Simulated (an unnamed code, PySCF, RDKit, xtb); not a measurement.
# CH3GeK: from the formula to a structure, part 2 of 2

Only the formula CH3GeK is given. Aim: find the structure of lowest free energy at 298.15 K, then its properties.

xtb, the unnamed code and PySCF; isolated molecules. The steps go on from the part before.

## (11) c761a at CCSD(T)/def2-TZVPP

Contents of input.yaml:

```yaml
crystal:
  periodic: [false, false, false]
  atoms:
    - {symbol: C, position_ang: [-1.736175, -0.919642, -1.181057]}
    - {symbol: Ge, position_ang: [-0.143178, -1.552791, -0.079967]}
    - {symbol: K, position_ang: [2.592909, -0.662026, 0.932747]}
    - {symbol: H, position_ang: [-2.489333, -1.714326, -1.233960]}
    - {symbol: H, position_ang: [-2.198762, -0.037003, -0.725777]}
    - {symbol: H, position_ang: [-1.429091, -0.668298, -2.202266]}
basis:
  gaussian:
    orbitals: def2-TZVPP
magnetization:
  spin_polarized: true
  initial_magnetization: 2
correlation:
  method: ccsd_t
  frozen_orbitals: {C: 1, Ge: 9, K: 5, H: 0}
scf:
  omitted_lower_state_checks: [cluster_reference]
```

Started as:

```
$ dft run input.yaml --threads 2 --pin off --max-ram 4350MiB --events-out events.jsonl --progress --plain --runs-dir runs
```

Standard output, shortened:

```text
Warning: RAYON_NUM_THREADS=2 ignored (pool sized by the plan → 2); use --threads N
Functional definition: HF
  name "HF"
[...]
1055 factors; integrals over basis functions are off by at most 9.5e-4 eV
[...]
mean field -73855.33382505 eV, -2714.1334571273 hartree, gradient 6.5e-6 eV, S^2 2.028583; 0 other end points of the search recorded, 0 dependent functions left out
15 core orbitals not correlated: weight in the atoms' cores, before any rotation towards them, 1.000 or more for the frozen orbitals, at most 0.000 for the correlated occupied ones
reference -73855.33382505 eV, -2714.1334571273 hartree; 16, 14 occupied and 123, 125 virtual orbitals, 1055 factors
second order -15.24902507 eV of doubles, -0.00000000 eV of singles
cycle   1  -15.61685625 eV  change   -3.7e-1 eV  update   8.4e-2
[...]
cycle  12  -16.06280876 eV  change   -2.2e-6 eV  update   1.8e-5
perturbative correction -0.51367373 eV, -0.0188771614 hartree
Total energy: -73871.91030754 eV, -2714.7426316229 hartree
Checks for a lower state left out: cluster_reference
```

It took 2.1 min on 2 threads of Intel Xeon at 2.70GHz, shared host; peak memory 2.7 GiB.

For c744ar, c200 the log finds that unrestricted Hartree-Fock orbitals lie lower, a sign to watch the closed-shell reference there.

## (12) Free energies and the winner

Energies in kcal/mol from c744ar; G adds the thermal terms to the CCSD(T)/def2-TZVPP energy. The columns left of the relaxed level are at the tight-binding geometries, except for labels with r, relaxed at the screening level.

```csv
label,SMILES,spin,r2SCAN-D4/def2-SVP,B3LYP/6-31G*,HF/def2-TZVPP,MP2/def2-TZVPP,CCSD(T)/def2-TZVPP,G,share at equilibrium,T1
c744ar,[H]1[Ge][CH]2[H][K]12 ‡,singlet,0.0,0.0,0.0,0.0,0.0,0.0,100.0 %,0.013
c761a,[CH3][Ge][K],triplet,3.1,1.0,-18.6,4.5,4.7,5.4,< 0.1 %,0.013
c200,[CH3][Ge][K],singlet,18.1,8.8,6.5,18.0,15.4,17.3,< 0.1 %,0.014
```

‡ marks the bonded skeleton alone, with all bonds drawn single: no Lewis structure was assigned that passes a check against the bond lengths.

Lowest found: c744ar, `[H]1[Ge][CH]2[H][K]12` ‡, a singlet of point group C1. Bond lengths: C1–Ge2 1.876 Å, C1–K3 2.829 Å, C1–H4 1.100 Å, C1–H5 1.092 Å, K3–H6 2.538 Å. Angles: Ge2–C1–K3 83.2°, Ge2–C1–H4 128.3°, Ge2–C1–H5 117.8°, K3–C1–H4 73.0°, K3–C1–H5 135.1°, C1–K3–H6 57.9°, H4–C1–H5 111.2°.

```xyz
6

C    -1.1797   -1.5190   -0.2591
Ge    0.4465   -0.5876   -0.1637
K    -1.2207   -0.5011   -2.8986
H    -2.1883   -1.1148   -0.4321
H    -1.2239   -2.5148    0.1876
H    -0.1467    0.7667   -0.9796
```

‡ marks the bonded skeleton alone, with all bonds drawn single: no Lewis structure was assigned that passes a check against the bond lengths.

## (13) Density, orbitals and dipole (PBE0/def2-TZVPD)

Contents of input.yaml:

```yaml
crystal:
  periodic: [false, false, false]
  atoms:
    - {symbol: C, position_ang: [-1.179679, -1.518999, -0.259064]}
    - {symbol: Ge, position_ang: [0.446512, -0.587642, -0.163688]}
    - {symbol: K, position_ang: [-1.220665, -0.501090, -2.898647]}
    - {symbol: H, position_ang: [-2.188259, -1.114788, -0.432139]}
    - {symbol: H, position_ang: [-1.223874, -2.514844, 0.187578]}
    - {symbol: H, position_ang: [-0.146671, 0.766742, -0.979556]}
basis:
  gaussian:
    orbitals: def2-TZVPD
hamiltonian:
  xc: pbe0
output:
  forces: true
  orbitals: {seedname: orbitals}
```

Started as:

```
$ dft run input.yaml --threads 2 --pin off --max-ram 4350MiB --events-out events.jsonl --progress --plain --runs-dir runs
```

Standard output, shortened:

```text
Warning: RAYON_NUM_THREADS=2 ignored (pool sized by the plan → 2); use --threads N
Functional definition: PBE0
  name "PBE0"
[...]
1128 factors; their error is unknown
[...]
mean field -73915.24130048 eV, -2716.3350162425 hartree, gradient 1.3e-5 eV, S^2 0.000000; 0 other end points of the search recorded, 0 dependent functions left out
[...]
reference -73915.24135496 eV, -2716.3350182445 hartree; 30, 30 occupied and 124, 124 virtual orbitals, 1128 factors
Total energy: -73915.24135496 eV, -2716.3350182445 hartree
Atom 0 at    -1.179679    -1.518999    -0.259064 Å, force     0.212369     0.138544     0.104072 eV/Å
Atom 1 at     0.446512    -0.587642    -0.163688 Å, force    -0.396085    -0.032172    -0.126790 eV/Å
Atom 2 at    -1.220665    -0.501090    -2.898647 Å, force    -0.022435     0.000110    -0.020530 eV/Å
Atom 3 at    -2.188259    -1.114788    -0.432139 Å, force     0.134953    -0.040077    -0.030893 eV/Å
Atom 4 at    -1.223874    -2.514844     0.187578 Å, force    -0.002411     0.079868    -0.038591 eV/Å
Atom 5 at    -0.146671     0.766742    -0.979556 Å, force     0.073608    -0.146273     0.112733 eV/Å
Dipole moment:    -0.819568     0.170123    -1.768043 e Å
```

Wall time 3.9 s (2 threads of Intel Xeon at 2.70GHz, shared host).

## (14) Frequencies after a tight-binding relaxation (GFN2-xTB)

Contents of start.xyz:

```xyz
6
c744ar
C     -1.179679    -1.518999    -0.259064
Ge     0.446512    -0.587642    -0.163688
K     -1.220665    -0.501090    -2.898647
H     -2.188259    -1.114788    -0.432139
H     -1.223874    -2.514844     0.187578
H     -0.146671     0.766742    -0.979556
```

Started as:

```
$ xtb start.xyz --gfn 2 --ohess tight
```

Standard output, shortened:

```text
* xtb version 6.7.1
[...]
          :  # basis functions                  21          :
[...]
          :  # electrons                        12          :
[...]
          :  Hamiltonian                  GFN2-xTB          :
[...]
          :  net charge                          0          :
          :  unpaired electrons                  0          :
[...]
   *** convergence criteria satisfied after 18 iterations ***
[...]
   *** GEOMETRY OPTIMIZATION CONVERGED AFTER 18 ITERATIONS ***
[...]
   *** convergence criteria satisfied after 3 iterations ***
[...]
         ::                     SUMMARY                     ::
         :::::::::::::::::::::::::::::::::::::::::::::::::::::
         :: total energy              -5.756995749192 Eh    ::
         :: gradient norm              0.000141202414 Eh/a0 ::
         :: HOMO-LUMO gap              1.590533117910 eV    ::
         ::.................................................::
         :: SCC energy                -5.812132822348 Eh    ::
         :: -> isotropic ES            0.045063255904 Eh    ::
         :: -> anisotropic ES          0.005614870444 Eh    ::
         :: -> anisotropic XC          0.002140742030 Eh    ::
         :: -> dispersion             -0.004969240113 Eh    ::
         :: repulsion energy           0.055137073156 Eh    ::
         :: add. restraining           0.000000000000 Eh    ::
         :: total charge              -0.000000000000 e     ::
         :::::::::::::::::::::::::::::::::::::::::::::::::::::
[...]
         6        2.0000           -0.2955178              -8.0414 (HOMO)
         7                         -0.2370668              -6.4509 (LUMO)
[...]
     #   Z          covCN         q      C6AA      α(0)
     1   6 C        3.401    -0.263    30.283     8.499
     2  32 Ge       1.772     0.153   253.410    33.270
     3  19 K        2.490     0.582   155.601    39.521
     4   1 H        1.170    -0.009     3.204     2.795
     5   1 H        0.925    -0.008     3.194     2.795
     6   1 H        0.861    -0.456    81.743    14.162
[...]
          | TOTAL ENERGY               -5.756995749192 Eh   |
          | TOTAL ENTHALPY             -5.723831784783 Eh   |
          | TOTAL FREE ENERGY          -5.760421655841 Eh   |
          | GRADIENT NORM               0.000141209307 Eh/α |
[...]
```

## (15) Electronic excitations (TD-B3LYP/def2-SVPD)

An in-house driver calls PySCF's response routines at TD-B3LYP/def2-SVPD; it has no typed input.

Standard output:

```text
coarse grid: 27248 points
cycle   1  E = -2716.4006191910  dE = -6.328e-01  |g| = 6.297e-01  |ddm| = 2.682e+00
cycle   2  E = -2715.9883448916  dE =  4.123e-01  |g| = 1.185e+00  |ddm| = 2.347e+00
cycle   3  E = -2716.4883819181  dE = -5.000e-01  |g| = 2.005e-01  |ddm| = 1.829e+00
cycle   4  E = -2716.5034136767  dE = -1.503e-02  |g| = 4.196e-02  |ddm| = 3.090e-01
cycle   5  E = -2716.5037677185  dE = -3.540e-04  |g| = 7.113e-03  |ddm| = 6.096e-02
cycle   6  E = -2716.5037904350  dE = -2.272e-05  |g| = 1.507e-03  |ddm| = 1.490e-02
cycle   7  E = -2716.5037912078  dE = -7.728e-07  |g| = 4.820e-04  |ddm| = 2.750e-03
final grid: 53040 points
cycle   8  E = -2716.5038189845  dE =  4.703e-09  |g| = 7.393e-04  |ddm| = 4.982e-03
cycle   9  E = -2716.5038183789  dE =  6.056e-07  |g| = 1.545e-03  |ddm| = 3.068e-03
cycle  10  E = -2716.5038191686  dE = -7.897e-07  |g| = 2.248e-04  |ddm| = 1.997e-03
cycle  11  E = -2716.5038191878  dE = -1.916e-08  |g| = 2.261e-05  |ddm| = 3.255e-04
cycle  12  E = -2716.5038191879  dE = -7.685e-11  |g| = 3.634e-06  |ddm| = 2.747e-05
converged SCF energy = -2716.5038191879

Static polarisability (au): isotropic 85.853, principal 69.368 85.706 102.487

Singlet excitations
state   eV       nm        f      main configurations
  1   2.4382    508.5   0.03190   H->L 0.99
  2   2.9202    424.6   0.06402   H-1->L 0.96
  3   3.4291    361.6   0.04612   H->L+1 0.77, H-1->L+1 0.17
  4   3.7958    326.6   0.02209   H->L+3 0.68, H-1->L+1 0.25
  5   3.8148    325.0   0.04329   H->L+2 0.97
  6   4.0855    303.5   0.03461   H->L+4 0.31, H-1->L+1 0.31, H->L+3 0.20
  7   4.1738    297.1   0.03625   H->L+4 0.56, H-1->L+3 0.22, H-1->L+1 0.12
  8   4.2751    290.0   0.02619   H-1->L+2 0.81, H-1->L+3 0.14

Triplet excitations (Tamm-Dancoff, eV): 2.1777 2.4449 2.7693
```

The roots found:

| excited state | energy (eV) | strength |
| --- | --- | --- |
| 1 | 2.438 | 0.0319 |
| 2 | 2.920 | 0.0640 |
| 3 | 3.429 | 0.0461 |
| 4 | 3.796 | 0.0221 |
| 5 | 3.815 | 0.0433 |
| 6 | 4.085 | 0.0346 |
| 7 | 4.174 | 0.0362 |
| 8 | 4.275 | 0.0262 |

## (16) NMR shieldings (GIAO PBE0/pcSseg-1)

An in-house driver calls PySCF's response routines at GIAO PBE0/pcSseg-1; it has no typed input.

Standard output:

```text
coarse grid: 27248 points
cycle   1  E = -2715.9224948216  dE = -7.331e-01  |g| = 9.158e-01  |ddm| = 2.349e+00
cycle   2  E = -2715.6256074923  dE =  2.969e-01  |g| = 1.237e+00  |ddm| = 1.630e+00
cycle   3  E = -2715.9826230332  dE = -3.570e-01  |g| = 3.693e-01  |ddm| = 1.523e+00
cycle   4  E = -2716.0291349110  dE = -4.651e-02  |g| = 5.136e-02  |ddm| = 4.405e-01
cycle   5  E = -2716.0293584136  dE = -2.235e-04  |g| = 1.750e-02  |ddm| = 5.315e-02
cycle   6  E = -2716.0294186256  dE = -6.021e-05  |g| = 4.012e-03  |ddm| = 2.992e-02
cycle   7  E = -2716.0294234627  dE = -4.837e-06  |g| = 6.200e-04  |ddm| = 6.638e-03
final grid: 53040 points
cycle   8  E = -2716.0294665666  dE = -3.692e-08  |g| = 7.475e-04  |ddm| = 2.022e-03
cycle   9  E = -2716.0294661779  dE =  3.887e-07  |g| = 1.382e-03  |ddm| = 2.053e-03
cycle  10  E = -2716.0294666989  dE = -5.210e-07  |g| = 1.682e-04  |ddm| = 1.457e-03
cycle  11  E = -2716.0294667083  dE = -9.421e-09  |g| = 2.790e-05  |ddm| = 2.255e-04
cycle  12  E = -2716.0294667084  dE = -1.214e-10  |g| = 4.094e-06  |ddm| = 2.791e-05
converged SCF energy = -2716.0294667084

GIAO shielding tensors (ppm)
atom      isotropic    diamagn.    paramagn.     s11        s22        s33       span
  0 C       20.088     255.170    -235.082   -212.532     92.718    180.080    392.612
  1 Ge     812.254    2755.190   -1942.936   -263.430   1258.080   1442.112   1705.542
  2 K     1212.442    1327.701    -115.259   1153.178   1184.691   1299.456    146.278
  3 H       23.616      31.388      -7.773     11.764     26.376     32.707     20.944
  4 H       23.915      30.670      -6.755     14.705     26.557     30.482     15.776
  5 H       24.138      29.411      -5.273     19.213     25.954     27.247      8.034
```

Isotropic shieldings (absolute, not shifts):

```csv
atoms,shielding (ppm)
C1,20.1
Ge2,812.3
K3,1212.4
H4,23.62
H5,23.91
H6,24.14
```

## (17) The cation at the same geometry (PBE0/def2-TZVPD)

Contents of input.yaml:

```yaml
crystal:
  periodic: [false, false, false]
  atoms:
    - symbol: C
      position_ang: [-1.179679, -1.518999, -0.259064]
    - symbol: Ge
      position_ang: [0.446512, -0.587642, -0.163688]
    - symbol: K
      position_ang: [-1.220665, -0.501090, -2.898647]
    - symbol: H
      position_ang: [-2.188259, -1.114788, -0.432139]
    - symbol: H
      position_ang: [-1.223874, -2.514844, 0.187578]
    - symbol: H
      position_ang: [-0.146671, 0.766742, -0.979556]
basis:
  gaussian: {orbitals: def2-TZVPD}
total_charge: 1
magnetization: {spin_polarized: true, initial_magnetization: 1}
hamiltonian: {xc: pbe0}
```

Started as:

```
$ dft run input.yaml --threads 2 --pin off --max-ram 4350MiB --events-out events.jsonl --progress --plain --runs-dir runs
```

Standard output:

```text
Warning: RAYON_NUM_THREADS=2 ignored (pool sized by the plan → 2); use --threads N
[... 2 set-up lines as earlier in the session ...]
  parameter a = 0.25
  parameter kappa = 0.804
  parameter beta = 0.06672455060314922
  exchange = (1 - a)*pbe_x(kappa = kappa, mu = beta*pi^2/3) + a*exact_x
  correlation = pbe_c(beta = beta)
1128 factors; their error is unknown
mean field evaluation 1: about -73885.2562 eV, gradient 6.6e1 eV
mean field evaluation 2: about -73796.0213 eV, gradient 1.0e2 eV
mean field evaluation 4: about -73907.4815 eV, gradient 1.2e1 eV
mean field evaluation 8: about -73908.1340 eV, gradient 9.3e-1 eV
mean field evaluation 16: about -73908.5709 eV, gradient 5.0e-2 eV
mean field evaluation 32: about -73908.5477 eV, gradient 1.1e0 eV
mean field -73908.57096704 eV, -2716.0898860101 hartree, gradient 3.4e-5 eV, S^2 0.816908; 2 other end points of the search recorded, 0 dependent functions left out
reference -73908.57100735 eV, -2716.0898874914 hartree; 30, 29 occupied and 124, 125 virtual orbitals, 1128 factors
Total energy: -73908.57100735 eV, -2716.0898874914 hartree
```

Run time: 11 s. Hardware: 2 threads of Intel Xeon at 2.70GHz, shared host.

Difference from the parent: 6.67 eV.

## (18) The anion at the same geometry (PBE0/def2-TZVPD)

Changes to input.yaml since step 17:

```diff
@@ -17,4 +17,5 @@
   gaussian: {orbitals: def2-TZVPD}
-total_charge: 1
+total_charge: -1
 magnetization: {spin_polarized: true, initial_magnetization: 1}
-hamiltonian: {xc: pbe0}
+hamiltonian: {xc: {name: PBE0}}
+scf: {lower_state_search: "off"}
```

Started as:

```
$ dft run input.yaml --threads 2 --pin off --max-ram 4350MiB --events-out events.jsonl --progress --plain --runs-dir runs
```

Standard output, shortened:

```text
Warning: RAYON_NUM_THREADS=2 ignored (pool sized by the plan → 2); use --threads N
[... 2 set-up lines as earlier in the session ...]
[...]
1128 factors; their error is unknown
[...]
mean field -73915.81268769 eV, -2716.3560143354 hartree, gradient 4.8e-6 eV, S^2 0.750336; 0 other end points of the search recorded, 0 dependent functions left out
reference -73915.81273827 eV, -2716.3560161941 hartree; 31, 30 occupied and 123, 124 virtual orbitals, 1128 factors
Total energy: -73915.81273827 eV, -2716.3560161941 hartree
Checks for a lower state left out: stability, starts, cluster_reference, orbital_swaps, neighbouring_geometries, increment
```

Wall time 4.8 s (2 threads of Intel Xeon at 2.70GHz, shared host).

Parent less the species with the added electron: 0.57 eV.

## (19) The triplet at the same geometry (PBE0/def2-TZVPD)

Contents of input.yaml:

```yaml
crystal:
  periodic: [false, false, false]
  atoms:
    - {symbol: C, position_ang: [-1.179679, -1.518999, -0.259064]}
    - {symbol: Ge, position_ang: [0.446512, -0.587642, -0.163688]}
    - {symbol: K, position_ang: [-1.220665, -0.501090, -2.898647]}
    - {symbol: H, position_ang: [-2.188259, -1.114788, -0.432139]}
    - {symbol: H, position_ang: [-1.223874, -2.514844, 0.187578]}
    - {symbol: H, position_ang: [-0.146671, 0.766742, -0.979556]}
basis:
  gaussian: {orbitals: def2-TZVPD}
magnetization: {spin_polarized: true, initial_magnetization: 2}
hamiltonian: {xc: pbe0}
```

Started as:

```
$ dft run input.yaml --threads 2 --pin off --max-ram 4350MiB --events-out events.jsonl --progress --plain --runs-dir runs
```

Standard output, shortened:

```text
Warning: RAYON_NUM_THREADS=2 ignored (pool sized by the plan → 2); use --threads N
[... 7 set-up lines as earlier in the session ...]
1128 factors; their error is unknown
mean field evaluation 1: about -73900.8405 eV, gradient 4.8e1 eV
mean field evaluation 2: about -73853.6319 eV, gradient 7.8e1 eV
mean field evaluation 4: about -73912.3278 eV, gradient 7.3e0 eV
mean field evaluation 8: about -73912.7804 eV, gradient 9.1e-1 eV
mean field evaluation 16: about -73913.1569 eV, gradient 9.5e-2 eV
mean field evaluation 32: about -73911.8911 eV, gradient 7.4e0 eV
mean field -73913.15703357 eV, -2716.2584208465 hartree, gradient 2.5e-5 eV, S^2 2.008489; 5 other end points of the search recorded, 0 dependent functions left out
reference -73913.15708661 eV, -2716.2584227956 hartree; 31, 29 occupied and 123, 125 virtual orbitals, 1128 factors
Total energy: -73913.15708661 eV, -2716.2584227956 hartree
```

Run time: 12 s. Hardware: 2 threads of Intel Xeon at 2.70GHz, shared host.

It lies 2.08 eV above the singlet.

## (20) Stability of the closed-shell solution (PBE0/def2-SVP)

Contents of input.py:

```python
# CH3GeK
from pyscf import gto, dft

mol = gto.M(
    atom=[
    ('C', (-1.179679, -1.518999, -0.259064)),
    ('Ge', (0.446512, -0.587642, -0.163688)),
    ('K', (-1.220665, -0.501090, -2.898647)),
    ('H', (-2.188259, -1.114788, -0.432139)),
    ('H', (-1.223874, -2.514844, 0.187578)),
    ('H', (-0.146671, 0.766742, -0.979556)),
],
    verbose=3,
    max_memory=3100,
    charge=0,
    basis='def2-svp',
)

mf = dft.RKS(mol, xc='pbe0')
mf = mf.density_fit(auxbasis='def2-universal-jkfit')
mf.max_cycle = 100
mf.grids.level = 3
mf.kernel()
if not mf.converged:
    mf = mf.newton().run(mf.mo_coeff, mf.mo_occ)

e_final = mf.e_tot
print('E = %.10f Eh' % e_final)
mo_i, mo_e, stable_i, stable_e = mf.stability(internal=True, external=True, return_status=True)
print('stable: internal', stable_i, 'external', stable_e)
```

Started as:

```
$ OMP_NUM_THREADS=2 python input.py
```

Standard output:

```text
converged SCF energy = -2715.95002479114
E = -2715.9500247911 Eh
<class 'pyscf.df.df_jk.DFRKS'> wavefunction is stable in the internal stability analysis
<class 'pyscf.df.df_jk.DFRKS'> wavefunction is stable in the real -> complex stability analysis
<class 'pyscf.df.df_jk.DFRKS'> wavefunction is stable in the RHF/RKS -> UHF/UKS stability analysis
stable: internal True external True
```

## (21) Outcome

This closing draws on all 2 parts.

| quantity | value |
| --- | --- |
| lowest structure found | [H]1[Ge][CH]2[H][K]12 ‡, singlet, C1 |
| next finalist | [CH3][Ge][K], triplet, 5.4 kcal/mol higher in G |
| share at equilibrium, among the finalists | 100.0 % |
| funnel | 27 starts, 13 minima at GFN2-xTB, 8 screening runs, 2 rescued, 4 relaxed, 3 ranked |
| harmonic wavenumbers, lowest and highest (B3LYP/6-31G*) | 127 and 3148 cm⁻¹ |
| rotational constants, same geometry | 0.4108, 0.06376, 0.05602 cm⁻¹ |
| dipole moment (PBE0/def2-TZVPD) | 9.40 D |
| HOMO energy (PBE0/def2-TZVPD) | -4.87 eV |
| LUMO energy (PBE0/def2-TZVPD) | -1.33 eV |
| HOMO–LUMO gap (PBE0/def2-TZVPD) | 3.54 eV |
| lowest excitation (TD-B3LYP/def2-SVPD) | 2.44 eV (f = 0.032) |
| strongest of the states computed, same level | 2.92 eV (f = 0.064) |
| lowest triplet excitation, same level, Tamm-Dancoff | 2.18 eV |
| vertical ionisation energy | 6.67 eV |
| vertical electron affinity | 0.57 eV |
| vertical triplet less singlet | +2.08 eV |

**Reading.** `[H]1[Ge][CH]2[H][K]12` ‡ comes out lowest. The margin of 5.4 kcal/mol over the next finalist is beyond the usual error of the last level; it says nothing of structures that weren't ranked. r2SCAN-D4/def2-SVP, B3LYP/6-31G* and MP2/def2-TZVPP already put its bonding pattern lowest among the structures in one piece; HF/def2-TZVPP favours the triplet [CH3][Ge][K]. Lowest found is not proven lowest: the search is finite, and each finalist counts with one conformer. Patterns outside the rules of the enumeration were met only by chance. Bonds to the alkali or alkaline-earth atom are largely ionic, and its place along soft bends is ill-defined. The lowest isomer need not be the one that is made and kept in a bottle, which depends on barriers.

‡ marks the bonded skeleton alone, with all bonds drawn single: no Lewis structure was assigned that passes a check against the bond lengths.
